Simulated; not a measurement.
# An N vacancy in wurtzite BN, 95 atoms, charge +3, part 3 of 3

PAW.

### 5 HSE06 on the same atoms

The input, in.yaml:

```yaml
crystal:
  lattice:
    - [7.622990, 0.000000, 0.000000]
    - [0.000000, 8.802271, 0.000000]
    - [0.000000, 0.000000, 8.406582]
  atoms:
    - { symbol: B, position: [0.999986, 0.167191, 0.001621] }
    - { symbol: B, position: [0.002901, 0.173412, 0.503800] }
    - { symbol: B, position: [0.332998, 0.166355, 0.001029] }
    - { symbol: B, position: [0.332512, 0.160026, 0.503024] }
    - { symbol: B, position: [0.167380, 0.416682, 0.001183] }
    - { symbol: B, position: [0.170434, 0.418530, 0.503005] }
    - { symbol: B, position: [0.001620, 0.666268, 0.000689] }
    - { symbol: B, position: [0.005996, 0.666304, 0.503109] }
    - { symbol: B, position: [0.665767, 0.166261, 0.001011] }
    - { symbol: B, position: [0.666027, 0.158842, 0.504046] }
    - { symbol: B, position: [0.500571, 0.416845, 0.997274] }
    - { symbol: B, position: [0.501436, 0.377560, 0.514161] }
    - { symbol: B, position: [0.332192, 0.667951, 0.995525] }
    - { symbol: B, position: [0.333707, 0.687826, 0.501408] }
    - { symbol: B, position: [0.164036, 0.918136, 0.999828] }
    - { symbol: B, position: [0.155757, 0.926119, 0.503890] }
    - { symbol: B, position: [0.835043, 0.415786, 0.001366] }
    - { symbol: B, position: [0.836630, 0.414818, 0.504028] }
    - { symbol: B, position: [0.670751, 0.664690, 0.989604] }
    - { symbol: B, position: [0.687668, 0.657439, 0.517159] }
    - { symbol: B, position: [0.496926, 0.917102, 0.995586] }
    - { symbol: B, position: [0.477610, 0.904977, 0.501392] }
    - { symbol: B, position: [0.831718, 0.916606, 0.997199] }
    - { symbol: B, position: [0.866090, 0.935025, 0.514247] }
    - { symbol: B, position: [0.163937, 0.085459, 0.249766] }
    - { symbol: B, position: [0.165708, 0.083651, 0.753312] }
    - { symbol: B, position: [0.000078, 0.333782, 0.250948] }
    - { symbol: B, position: [0.001992, 0.333249, 0.752903] }
    - { symbol: B, position: [0.499264, 0.082777, 0.249765] }
    - { symbol: B, position: [0.499609, 0.082215, 0.750719] }
    - { symbol: B, position: [0.333659, 0.334125, 0.249876] }
    - { symbol: B, position: [0.331422, 0.331628, 0.752734] }
    - { symbol: B, position: [0.168328, 0.582918, 0.250048] }
    - { symbol: B, position: [0.169663, 0.582707, 0.750136] }
    - { symbol: B, position: [0.995251, 0.833129, 0.248801] }
    - { symbol: B, position: [0.001961, 0.831469, 0.753170] }
    - { symbol: B, position: [0.830803, 0.083760, 0.249682] }
    - { symbol: B, position: [0.833586, 0.085705, 0.753663] }
    - { symbol: B, position: [0.666860, 0.334401, 0.250153] }
    - { symbol: B, position: [0.670573, 0.331843, 0.753080] }
    - { symbol: B, position: [0.500769, 0.591967, 0.222076] }
    - { symbol: B, position: [0.500566, 0.583106, 0.746589] }
    - { symbol: B, position: [0.323874, 0.837092, 0.247881] }
    - { symbol: B, position: [0.332183, 0.833641, 0.750871] }
    - { symbol: B, position: [0.835217, 0.582493, 0.248345] }
    - { symbol: B, position: [0.840460, 0.580058, 0.753829] }
    - { symbol: B, position: [0.656681, 0.828524, 0.221997] }
    - { symbol: B, position: [0.665903, 0.833473, 0.747133] }
    - { symbol: N, position: [0.997738, 0.166942, 0.188708] }
    - { symbol: N, position: [0.000397, 0.167894, 0.689343] }
    - { symbol: N, position: [0.333274, 0.167288, 0.188693] }
    - { symbol: N, position: [0.333224, 0.164893, 0.688191] }
    - { symbol: N, position: [0.167398, 0.416881, 0.188901] }
    - { symbol: N, position: [0.168871, 0.416672, 0.688439] }
    - { symbol: N, position: [0.000469, 0.666620, 0.188673] }
    - { symbol: N, position: [0.003892, 0.666076, 0.687788] }
    - { symbol: N, position: [0.664825, 0.167427, 0.188791] }
    - { symbol: N, position: [0.666925, 0.164983, 0.688857] }
    - { symbol: N, position: [0.500264, 0.421925, 0.192358] }
    - { symbol: N, position: [0.501459, 0.413208, 0.685647] }
    - { symbol: N, position: [0.332080, 0.669609, 0.185767] }
    - { symbol: N, position: [0.336589, 0.668351, 0.684395] }
    - { symbol: N, position: [0.160477, 0.918673, 0.186289] }
    - { symbol: N, position: [0.164306, 0.917830, 0.689026] }
    - { symbol: N, position: [0.833449, 0.416840, 0.189028] }
    - { symbol: N, position: [0.835731, 0.415163, 0.688996] }
    - { symbol: N, position: [0.669357, 0.665447, 0.175608] }
    - { symbol: N, position: [0.675828, 0.662580, 0.690677] }
    - { symbol: N, position: [0.494725, 0.916241, 0.185870] }
    - { symbol: N, position: [0.498733, 0.913824, 0.684373] }
    - { symbol: N, position: [0.825593, 0.914795, 0.191297] }
    - { symbol: N, position: [0.835282, 0.917965, 0.686506] }
    - { symbol: N, position: [0.162308, 0.088219, 0.438489] }
    - { symbol: N, position: [0.165901, 0.083998, 0.938675] }
    - { symbol: N, position: [0.001500, 0.336003, 0.438820] }
    - { symbol: N, position: [0.000966, 0.333272, 0.939051] }
    - { symbol: N, position: [0.502626, 0.073229, 0.437316] }
    - { symbol: N, position: [0.499389, 0.082785, 0.937080] }
    - { symbol: N, position: [0.336781, 0.333005, 0.437964] }
    - { symbol: N, position: [0.334171, 0.333232, 0.938615] }
    - { symbol: N, position: [0.178248, 0.585048, 0.436835] }
    - { symbol: N, position: [0.168031, 0.583486, 0.937030] }
    - { symbol: N, position: [0.988560, 0.832582, 0.437027] }
    - { symbol: N, position: [0.998390, 0.833045, 0.938257] }
    - { symbol: N, position: [0.832253, 0.082533, 0.438218] }
    - { symbol: N, position: [0.832735, 0.083259, 0.939015] }
    - { symbol: N, position: [0.666779, 0.333075, 0.438291] }
    - { symbol: N, position: [0.667146, 0.333168, 0.938751] }
    - { symbol: N, position: [0.500549, 0.582826, 0.932532] }
    - { symbol: N, position: [0.305716, 0.845499, 0.435973] }
    - { symbol: N, position: [0.331260, 0.833965, 0.936073] }
    - { symbol: N, position: [0.836984, 0.582257, 0.437807] }
    - { symbol: N, position: [0.837283, 0.581545, 0.936836] }
    - { symbol: N, position: [0.548397, 0.725331, 0.435966] }
    - { symbol: N, position: [0.666086, 0.833408, 0.932680] }
  symmetry: { detect: false }
kpoints:
  mp_grid: { grid: [1, 1, 1], shift: [0.25, 0.25, 0.25] }
hamiltonian:
  xc: hse06
total_charge: 3
scf:
  occupations: { method: fermi_dirac, width: 0.01 }
output:
  forces: true
  eigenvalues: true
  populations: true
  charged_corrections: { epsilon: 7 }
  eigenstates: { kpoints: [[0.25, 0.25, 0.25]], e_range: [-6.0, 6.0], localisation: true }
```

Started as:

```console
$ dft run in.yaml --threads 8 --pin off --max-ram 118750MiB --runs-dir r --events-out ev --progress --plain --backend cuda --devices 0,
```

From the report of the run (the log itself wasn't saved):

```csv
item,value
plane waves,11009
k points,1
bands,283
electrons,376
SCF iterations,15
outer exchange loops,2
free energy (eV),-25678.4232
E at zero smearing (eV),-25678.4232
Fermi energy (eV),12.187
largest force (eV/Å),0.281 on atom 47
monopole term (eV),3.161
```

It took 15 s on 1 × NVIDIA GB300 Max-Q with 8 threads of Arm Neoverse-V2, shared host; peak host memory 2.9 GiB.

Spacing of the frontier levels at the single k point (¼, ¼, ¼): 4.40 eV (9.986 to 14.389 eV).

Frontier states and how far they spread:

```csv
level (eV),spin,filling,atoms sharing it,main element,its share,largest atom
-0.55,both,2.00,48.5,N,0.76,–
-0.22,both,2.00,16.2,N,0.78,N94 (0.23)
0.00,both,2.00,59.3,N,0.78,–
4.40,both,0.00,13.6,B,0.68,B12 (0.20)
4.63,both,0.00,11.5,B,0.70,B20 (0.19)
```

### 6 Summary of results

What follows sums up all 3 parts.

```
                   level         time  top filled to lowest empty (eV)
      PBEsol, relaxation  9.8 s (GPU)                             1.85
                   HSE06   15 s (GPU)                             3.22
HSE06, at the band's top   15 s (GPU)                             4.40
```

```
                   quantity                             value
                 relaxation  9 recorded steps, 4.56 eV gained
              largest shift                      0.40 Å (B41)
barrier forwards, backwards                     4.35, 4.35 eV
                       jump                       N by 2.49 Å
            band iterations                                10
    top less start by HSE06                           4.60 eV
```

**What this shows.** Relaxation gains 4.56 eV, with shifts up to 0.40 Å (B41). The PBEsol barrier is 4.35 eV forwards and 4.35 eV back, about 168 times kT at 300 K, without charge corrections. The cell's size and k points aren't converged for it. The top is a first-order saddle. On the same two geometries HSE06 gives 4.60 eV. At the same k points, PBEsol gives a spacing 1.37 eV smaller than the 3.22 eV of HSE06. In a defect cell this spacing can involve defect levels, so it need not be the gap.
